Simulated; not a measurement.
# SiS3: what a guessed cell relaxes into, part 2 of 2

Where does this trial cell of SiS3 go when cell and atoms are let free?

DFT PBE, scalar-relativistic, plane waves, PAW. Earlier steps stand in the parts before.

**4. Another rough relaxation**

The end of the coarse run is made exact in the group found at a tolerance of 0.06 Å and reduced to its primitive cell.

File input.yaml:

```yaml
crystal:
  lattice:
    - [-2.599012915, 2.599012915, 2.599012915]
    - [2.599012915, -2.599012915, 2.599012915]
    - [2.599012915, 2.599012915, -2.599012915]
  atoms:
    - { symbol: Si, position: [0.0, 0.0, 0.0] }
    - { symbol: S, position: [0.0, 0.5, 0.5] }
    - { symbol: S, position: [0.5, 0.0, 0.5] }
    - { symbol: S, position: [0.5, 0.5, 0.0] }
basis:
  ecutwfc: 420
kpoints:
  mp_grid: { grid: [6, 6, 6] }
hamiltonian:
  xc: pbe
scf:
  occupations: { method: gaussian, width: 0.1 }
  lower_state_search: "off"
output:
  forces: true
  stress: true
  eigenvalues: true
relax:
  adjacent_minimum: "off"
  f_tol: 0.04
  max_steps: 70
  cell: { stress_tol: 0.4 }
```

Command:

```sh
$ dft run input.yaml --threads 1 --pin off --max-ram 2560MiB --backend cpu --events-out ev --progress --plain --runs-dir out
```

What it wrote, cut to the lines that bear on the results:

```text
[...]
relax step   3: F+E_penalty+E_count = -3340.52398854 eV  Δ(F+E_penalty+E_count) = +8.688e-5 eV  max|allowed force component| = 1.248e-29 eV/Å  Δτ_max = 0.0000 Å  P = -0.324 GPa  Ω = 68.885 Å³  stress off target by 3.24e-1 GPa  SCF on the basis re-selected at this cell (its energy is not [...]
SCF converged after 7 iterations
Free energy (F): -3340.523989 eV
[...]
E sigma→0 (E₀):  -3340.510695 eV
Entropy (-TS):   -0.026587 eV (-6.647 meV/atom)
Fermi energy:    8.446278 eV
[...]
--- Forces (eV/Å), atoms counted from 1 ---
  atom   1  Si    -0.00000000     0.00000000    -0.00000000
  atom   2  S     -0.00000000    -0.00000000    -0.00000000
  atom   3  S      0.00000000     0.00000000     0.00000000
  atom   4  S      0.00000000    -0.00000000     0.00000000
[...]
--- Stress (GPa, compression-positive) ---
[...]
  k-point 0: bands = ["-7.9775", "-2.9926", "-2.9926", "2.7109", "2.7109", "2.7109", "3.0462", "3.6825", "3.6825", "3.6825", "10.7404", "10.7404", "10.7404", "10.7710", "10.7710"]
[...]
--- Relaxed structure (2 steps of the walk, 2 accepted, 1 SCFs on fresh bases) ---
  F+E_penalty+E_count = -3340.52398854 eV   max|allowed force component| = 1.248e-29 eV/Å   (the final SCF, on the basis selected at the relaxed cell)
  cell:  # Å, volume = 68.8849 Å³
    - [-2.5823868862459753, 2.5823868862459753, 2.5823868862459753]
    - [2.5823868862459753, -2.5823868862459753, 2.5823868862459753]
    - [2.5823868862459753, 2.5823868862459753, -2.5823868862459753]
  atoms:
    - { symbol: Si, position: [2.653404869603769e-37, -9.407526355867907e-37, -8.442651857830172e-37] }
    - { symbol: S, position: [-3.655308227165649e-35, 0.49999999999999994, 0.49999999999999994] }
    - { symbol: S, position: [0.49999999999999994, -1.2091213457209607e-34, 0.49999999999999994] }
    - { symbol: S, position: [0.49999999999999994, 0.49999999999999994, -7.101776491929006e-35] }
```

Wall time 21 s (1 thread of Intel Xeon at 2.50GHz (Skylake/Cascade Lake), shared host); peak memory 0.35 GiB.

**5. Relaxation on the finer mesh**

The end of the coarse run is made exact in the group found at a tolerance of 0.06 Å and reduced to its primitive cell.

File input.yaml:

```yaml
crystal:
  lattice:
    - [-2.5823868862, 2.5823868862, 2.5823868862]
    - [2.5823868862, -2.5823868862, 2.5823868862]
    - [2.5823868862, 2.5823868862, -2.5823868862]
  atoms:
    - { symbol: Si, position: [0.0, 0.0, 0.0] }
    - { symbol: S, position: [0.0, 0.5, 0.5] }
    - { symbol: S, position: [0.5, 0.0, 0.5] }
    - { symbol: S, position: [0.5, 0.5, 0.0] }
basis:
  ecutwfc: 420
kpoints:
  mp_grid: { grid: [12, 12, 12] }
hamiltonian:
  xc: pbe
scf:
  occupations: { method: gaussian, width: 0.1 }
output:
  forces: true
  stress: true
  eigenvalues: true
  write_density: true
  write_potential: true
  elf: true
  volumetric_format: npy
relax:
  adjacent_minimum: "off"
  f_tol: 0.01
  max_steps: 80
  cell: { stress_tol: 0.05 }
```

Command:

```sh
$ dft run input.yaml --threads 1 --pin off --max-ram 2560MiB --backend cpu --events-out ev --progress --plain --runs-dir out
```

What it wrote:

```text
Warning: RAYON_NUM_THREADS=1 ignored (pool sized by the plan → 1); use --threads N
[... 9 set-up lines as earlier in the session ...]
Crystal: 4 atoms, lattice volume = 68.885 Å³
Basis set: ecut = 420 eV, 1409 PW (Γ), exchange–correlation on 60×60×60 points (8 copies of the dense FFT grid, shifted against one another)
Bands: 15, of which v1, the nominal top of the filled ones, is band 11 counted from 1 (10 counted from 0)
[... 1 set-up line as earlier in the session ...]
Space group: Im-3m (ITA 229), of the structure as read, at distance tolerance 4.1e-5 Å
k-points: 72 of 1728
[... 8 set-up lines as earlier in the session ...]
SCF iter   1: F=—  HF=-3340.605064 eV  |F-HF|=—  |Δ(HF+E_count)|=         —  Δρ=2.56e-3  dr2=3.63e-3  ethr=1.77e-3  ⟨swp⟩=5.6  Hψ=6182  notcnv=0
preconditioner: auto → Kerker (q_TF=auto, 2.256 Å⁻¹)  [metal: Δε(μ)=0.014 eV  Ē_g=8.978 eV  σ=0.100 eV  W_gap=0.08  n_scr=12 (ndim 8)  ℏωp=21.0 eV  f_vac=0.000  D(μ)=3.21/eV (n_scr^D=18)]
SCF iter   2: F=—  HF=-3340.603036 eV  |F-HF|=—  |Δ(HF+E_count)|=   2.03e-3  Δρ=1.45e-3  dr2=1.28e-3  ethr=1.65e-5  ⟨swp⟩=2.0  Hψ=1927  notcnv=0
SCF iter   3: F=—  HF=-3340.603113 eV  |F-HF|=—  |Δ(HF+E_count)|=   7.67e-5  Δρ=3.28e-4  dr2=1.07e-4  ethr=5.83e-6  ⟨swp⟩=2.3  Hψ=1683  notcnv=0
SCF iter   4: F=—  HF=-3340.603108 eV  |F-HF|=—  |Δ(HF+E_count)|=   4.73e-6  Δρ=1.24e-4  dr2=1.36e-5  ethr=4.85e-7  ⟨swp⟩=2.0  Hψ=1829  notcnv=0
SCF iter   5: F=—  HF=-3340.602950 eV  |F-HF|=—  |Δ(HF+E_count)|=   1.58e-4  Δρ=2.79e-5  dr2=6.21e-7  ethr=6.16e-8  ⟨swp⟩=2.0  Hψ=1756  notcnv=0
SCF iter   6: F=-3340.602950 eV  HF=-3340.602950 eV  |F-HF|=1.09e-8  |Δ(HF+E_count)|=   3.88e-7  Δρ=7.20e-6  dr2=3.47e-8  ethr=4.55e-10  ⟨swp⟩=9.5  Hψ=8482  notcnv=0
SCF 1 converged in 6 iterations: F = -3340.602950 eV  dr2 = 3.47e-8
relax step   1: F+E_penalty+E_count = -3340.60295029 eV  Δ(F+E_penalty+E_count) = +0.000e0 eV  max|allowed force component| = 2.216e-30 eV/Å  Δτ_max = 0.0000 Å  P = +0.027 GPa  Ω = 68.885 Å³  (6 SCF iters, dr2 threshold 1.00e-7 eV, accepted)
[... 2 set-up lines as earlier in the session ...]
iter 1 solved again at ethr=3.08e-7 eV; its pass at ethr=3.10e-3 eV (dr2=6.77e-5 eV) is discarded
SCF iter   1: F=—  HF=-3340.603114 eV  |F-HF|=—  |Δ(HF+E_count)|=         —  Δρ=7.60e-6  dr2=3.99e-8  ethr=3.08e-7  ⟨swp⟩=3.1  Hψ=9262  notcnv=0
eigensolver tolerance schedule: the retry pair's looser diagonalisation over-reported the residual by 1693.56 of it (diagonalisation noise at 0.20 of the residual, at the tolerance the schedule requests for it); recorded, not acted on — ethr = c·dr2/N_el stays at c = 1.0e-1
preconditioner: auto → Kerker (q_TF=auto, 2.256 Å⁻¹)  [metal: Δε(μ)=0.009 eV  Ē_g=8.981 eV  σ=0.100 eV  W_gap=0.05  n_scr=12 (ndim 8)  ℏωp=21.0 eV  f_vac=0.000  D(μ)=3.20/eV (n_scr^D=18)]
SCF iter   2: F=—  HF=-3340.602950 eV  |F-HF|=—  |Δ(HF+E_count)|=   1.64e-4  Δρ=3.92e-6  dr2=7.54e-9  ethr=1.81e-10  ⟨swp⟩=2.1  Hψ=1877  notcnv=0
SCF iter   3: F=—  HF=-3340.602950 eV  |F-HF|=—  |Δ(HF+E_count)|=   1.19e-8  Δρ=1.48e-6  dr2=1.21e-9  ethr=3.43e-11  ⟨swp⟩=2.2  Hψ=1669  notcnv=0
SCF iter   4: F=—  HF=-3340.602950 eV  |F-HF|=—  |Δ(HF+E_count)|=   2.96e-9  Δρ=2.47e-7  dr2=6.01e-11  ethr=5.48e-12  ⟨swp⟩=2.1  Hψ=1885  notcnv=0
SCF iter   5: F=-3340.602950 eV  HF=-3340.602950 eV  |F-HF|=9.09e-13  |Δ(HF+E_count)|=  2.05e-11  Δρ=3.84e-8  dr2=1.18e-12  ethr=1.00e-12  ⟨swp⟩=5.5  Hψ=4696  notcnv=0
SCF 2 converged in 5 iterations: F = -3340.602950 eV  dr2 = 1.18e-12
relax step   2: F+E_penalty+E_count = -3340.60295030 eV  Δ(F+E_penalty+E_count) = -1.598e-8 eV  max|allowed force component| = 1.675e-30 eV/Å  Δτ_max = 0.0000 Å  P = +0.027 GPa  Ω = 68.885 Å³  stress off target by 2.70e-2 GPa  SCF on the basis re-selected at this cell (its energy is not comparable with the rows above)  (5 SCF iters)
basis re-selected at this cell: Δ(F+E_penalty+E_count) = -1.598e-8 eV, ΔP = -0.000 GPa vs the last step (what re-selecting the basis moved, of the pressure what is left beyond the Pulay correction that the steps carried, after the strain that the cell walked since its last selection, with what the two solves' SCF thresholds leave and, on support functions, any second-order correction that the steps lacked; it is no measure of the basis error at this ecutwfc). This SCF's stress stands 2.70e-2 GPa from its target on what of the cell is left free (relax.cell.stress_tol is 5.00e-2 GPa) and its largest allowed force component is 1.68e-30 eV/Å (relax.f_tol is 1.00e-2 eV/Å): within both
SCF converged after 5 iterations
Free energy (F): -3340.602950 eV
Harris-Foulkes:  -3340.602950 eV  (|F-HF|=9.09e-13)
Internal energy: -3340.586930 eV  (E = F + TS)
E sigma→0 (E₀):  -3340.594940 eV
Entropy (-TS):   -0.016020 eV (-4.005 meV/atom)
Fermi energy:    8.513038 eV
--- Per-component energies (eV) ---
  E_band       = 38.733697
  E_kinetic    = 353.720423
  E_local      = -257.421834  (includes V_loc(G=0)·N_el)
  E_nonlocal   = 113.573990
  E_hartree    = 75.822205
  E_xc         = -344.551332
  E_vxc        = -306.560457  (∫ρ·V_xc dr)
  E_paw        = -2312.174535  (= ΣΔE_a)
  E_vpaw       = -16.222839  (= ΣTr[D̂ρ^β])
  E_aug_tail   = 0.000013  (compensation charges beyond the density's cutoff)
  E_ewald      = -969.555861
  E_smearing   = -0.016020  (= −TS)
  E_closure    = -0.000000  (closes the sum)
  Σ components = -3340.602950   (vs F -3340.602950, Δ=0.00e0)
--- Forces (eV/Å), atoms counted from 1 ---
  atom   1  Si    -0.00000000     0.00000000    -0.00000000
  atom   2  S      0.00000000    -0.00000000    -0.00000000
  atom   3  S      0.00000000     0.00000000     0.00000000
  atom   4  S      0.00000000    -0.00000000     0.00000000
  max |Σ_I F_I| component: 5.16e-30 eV/Å
--- Stress (GPa, compression-positive) ---
        0.027005      -0.000000      -0.000000
        0.000000       0.027005      -0.000000
        0.000000      -0.000000       0.027005
  P = ⅓ Tr σ = 0.0270 GPa (0.270 kbar)
--- Band table (eV; the first three rows and the last of 72) ---
  k-point 0: bands = ["-7.9958", "-3.0176", "-3.0176", "2.6762", "2.6762", "2.6762", "3.1034", "3.7008", "3.7008", "3.7008", "10.7396", "10.7396", "10.7396", "10.7490", "10.7490"]
  k-point 1: bands = ["-7.9378", "-3.1497", "-3.0666", "2.4751", "2.6391", "2.7935", "2.8132", "3.6557", "3.8056", "4.3715", "10.3744", "10.4489", "10.7356", "10.9062", "10.9504"]
  k-point 2: bands = ["-7.7657", "-3.5120", "-3.1931", "1.7111", "2.5417", "3.1079", "3.1893", "3.5383", "4.1289", "5.2920", "9.5198", "9.7336", "10.8155", "11.3900", "11.4326"]
  k-point 71: bands = ["-5.7807", "-5.7807", "-3.2335", "0.6870", "0.6870", "0.6870", "4.0968", "5.3341", "5.3341", "5.3341", "11.4690", "11.4690", "11.4690", "13.9112", "13.9112"]
--- Relaxed structure (1 steps of the walk, 1 accepted, 1 SCFs on fresh bases) ---
  F+E_penalty+E_count = -3340.60295030 eV   max|allowed force component| = 1.675e-30 eV/Å   (the final SCF, on the basis selected at the relaxed cell)
  cell:  # Å, volume = 68.8849 Å³
    - [-2.5823868862, 2.5823868862, 2.5823868862]
    - [2.5823868862, -2.5823868862, 2.5823868862]
    - [2.5823868862, 2.5823868862, -2.5823868862]
  atoms:
    - { symbol: Si, position: [0.0, 0.0, 0.0] }
    - { symbol: S, position: [0.0, 0.5, 0.5] }
    - { symbol: S, position: [0.5, 0.0, 0.5] }
    - { symbol: S, position: [0.5, 0.5, 0.0] }
```

Run time: 32 s. Hardware: 1 thread of Intel Xeon at 2.50GHz (Skylake/Cascade Lake), shared host; peak memory 0.39 GiB.

The steps of the relaxation:

| step | energy from step 1 (eV/cell) | largest force component (eV/Å) | pressure (GPa) | volume (Å³) |
| --- | --- | --- | --- | --- |
| 1 | 0.0000 | 0.0000 | 0.03 | 68.88 |
| 2 | 0.0000 | 0.0000 | 0.03 | 68.88 |

Step 1 is the start. Step 2 repeats the geometry before it on a plane-wave basis chosen anew for that cell, so its energy need not be comparable with the rows above.

Lengths and angles in the start's conventional setting:

|  | before | after | change |
| --- | --- | --- | --- |
| a (Å) | 5.165 | 5.165 | 0.0 % |
| b (Å) | 5.165 | 5.165 | 0.0 % |
| c (Å) | 5.165 | 5.165 | 0.0 % |
| volume (Å³/atom) | 17.22 | 17.22 | 0.0 % |
| shortest distance (Å) | 2.582 | 2.582 | 0.0 % |
| space group (0.01 Å) | Im-3m | Im-3m | same |

The run keeps the 48 symmetry operations of the start, so it could not have lowered the symmetry.

Axes a, b and c in the maps are those of this run's conventional cell (a, b, c = 5.165, 5.165, 5.165 Å).

Density in a lattice plane of the grid's cell (edges 5.16 and 5.16 Å, at 0.000 of the third edge), which holds Si and S.

Ten even steps from ' ' (0.04 e/Å³) to '@' (1.12 e/Å³):
```
  ..::----::::==**@@@@**==**@@@@**==::::----::..
::::::::::::::::==**%%@@@@@@%%**==::::::::::::::
----::::........::==++######++==::........::::--
--::::....      ..::--======--::..      ....::::
----::....      ....::------::....      ....::--
++==--::..      ..::--======--::..      ..::--==
%%##**==::......::--++######++--::......::==**##
@@@@@@**==::::::==**%%@@@@@@%%**==::::::==**@@@@
==**@@%%++--::--++%%@@**==**@@%%++--::--++%%@@**
  --%%@@**==--==**@@%%--  --%%@@**==--==**@@%%--
==**@@%%++--::--++%%@@**==**@@%%++--::--++%%@@**
@@@@@@**==::::::==**%%@@@@@@%%**==::::::==**@@@@
%%##**==::......::--++######++--::......::==**##
++==--::..      ..::--======--::..      ..::--==
----::....      ....::------::....      ....::--
--::::....      ..::--======--::..      ....::::
----::::........::==++######++==::........::::--
::::::::::::::::==**%%@@@@@@%%**==::::::::::::::
  ..::----::::==**@@@@**==**@@@@**==::::----::..
    ..--------==##@@%%--  --%%@@##==--------..  
```
Columns run along the first of these edges and rows up along the second, over one cell in 24 and 20 even steps from the bottom left corner. Atoms in the plane (fractional): Si at (0.00, 0.00), S at (0.50, 0.00), S at (0.50, 0.50), S at (0.00, 0.50).

ELF in the same plane.

Values, 12 rows by 12 columns:
```
0.59 0.62 0.70 0.56 0.81 0.78 0.50 0.78 0.81 0.56 0.70 0.62
0.79 0.70 0.41 0.23 0.50 0.74 0.81 0.74 0.50 0.24 0.41 0.70
0.70 0.56 0.23 0.08 0.17 0.40 0.52 0.40 0.17 0.08 0.24 0.56
0.87 0.81 0.50 0.17 0.43 0.73 0.81 0.73 0.43 0.17 0.50 0.81
0.55 0.78 0.74 0.40 0.73 0.75 0.50 0.75 0.73 0.40 0.74 0.78
0.01 0.50 0.81 0.52 0.81 0.50 0.01 0.50 0.81 0.52 0.81 0.50
0.55 0.78 0.74 0.40 0.73 0.75 0.50 0.75 0.73 0.40 0.74 0.78
0.87 0.81 0.50 0.17 0.43 0.73 0.81 0.73 0.43 0.17 0.50 0.81
0.70 0.56 0.24 0.08 0.17 0.40 0.52 0.40 0.17 0.08 0.23 0.56
0.79 0.70 0.41 0.24 0.50 0.74 0.81 0.74 0.50 0.23 0.41 0.70
0.59 0.62 0.70 0.56 0.81 0.78 0.50 0.78 0.81 0.56 0.70 0.62
0.85 0.59 0.79 0.70 0.87 0.55 0.01 0.55 0.87 0.70 0.79 0.59
```
Columns run along the first of these edges and rows up along the second, over one cell in 12 and 12 even steps from the bottom left corner. Atoms in the plane (fractional): Si at (0.00, 0.00), S at (0.50, 0.00), S at (0.50, 0.50), S at (0.00, 0.50).

Both are smooth fields of the valence electrons: close to the nuclei they are not physical.

Outside the cores ELF peaks at 0.89 in the shell around S, 0.8 Å from S; 0.81 in the shell around Si, 0.8 Å from Si.

**6. Outcome**

This closing draws on all 2 parts. Changes of volume or cell count from the first structure of part 1.

```
                              quantity                                                                      value
symmetry at the end (tolerance 0.05 Å)                                                space group Im-3m (No. 229)
                     conventional cell  a = 5.165 Å, b = 5.165 Å, c = 5.165 Å, α = 90.00°, β = 90.00°, γ = 90.00°
                                volume                                                              17.22 Å³/atom
              energy over the elements                                                              +0.35 eV/atom
                       gap on the mesh                                                               none (metal)
```

The space group Im-3m (No. 229) is kept, and the volume per atom shrinks by 21.3 % from the first guess. The formation energy is positive, so the separate elements lie lower. No finished test with a distortion of lower symmetry is shown, so the end may be a saddle point. Spin polarisation is off in the runs that give these values; a magnetic solution could lie lower.
